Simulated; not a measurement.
# ThN: the cost of one run

Method: DFT PBE, scalar-relativistic, plane waves, PAW.

### 1 Starting point

It takes space group Fm-3m (No. 225, cubic). The conventional cell has a = 5.173 Å, b = 5.173 Å, c = 5.173 Å, α = 90.00°, β = 90.00°, γ = 90.00°. Th (site symmetry m-3m) is surrounded by 6 N at 2.59 Å. Around N (site symmetry m-3m) lie 6 Th at 2.59 Å.

Coordinates:

```cif
data_structure
_symmetry_space_group_name_H-M 'Fm-3m'
_symmetry_Int_Tables_number 225
_cell_length_a 5.1731
_cell_length_b 5.1731
_cell_length_c 5.1731
_cell_angle_alpha 90.000
_cell_angle_beta 90.000
_cell_angle_gamma 90.000
_cell_volume 138.44
loop_
_atom_site_label
_atom_site_type_symbol
_atom_site_symmetry_multiplicity
_atom_site_Wyckoff_symbol
_atom_site_fract_x
_atom_site_fract_y
_atom_site_fract_z
_atom_site_occupancy
Th1 Th 4 b 0.50000 0.00000 0.00000 1
N1 N 4 a 0.00000 0.00000 0.00000 1
```

This cell comes from an earlier session at PBE: 17.305 Å³/atom at -0.01 GPa, on a 12×12×12 mesh.

The changes: atom 1 (Th) moved 0.12 Å along y; atom 2 (N) moved 0.05 Å along z; strain e5 = +0.03, atoms carried along; strain e5 = -0.02, atoms carried along; all atoms moved at random (σ = 0.03 Å), cell strained at random (1 %); all atoms moved at random (σ = 0.06 Å), cell strained at random (1 %).

### 2 Atom 1 (Th) moved 0.12 Å along y

The input, input.yaml:

```yaml
crystal:
  lattice:
    - [0.0, 2.5865732384, 2.5865732384]
    - [2.5865732384, 0.0, 2.5865732384]
    - [2.5865732384, 2.5865732384, 0.0]
  atoms:
    - { symbol: Th, position: [0.5231967141, 0.4768032859, 0.5231967141] }
    - { symbol: "N", position: [0.0, 0.0, 0.0] }
basis:
  ecutwfc: 420
  ecutrho_ratio: 4
kpoints:
  mp_grid: { grid: [12, 12, 12] }
hamiltonian:
  xc: pbe
scf:
  occupations: { method: gaussian, width: 0.05 }
output:
  forces: true
  stress: true
  eigenvalues: true
```

Q: Estimate wall time and peak memory on 2 threads of an x86-64 CPU, shared host.

About 4.1 s, with a peak of 0.42 GiB.
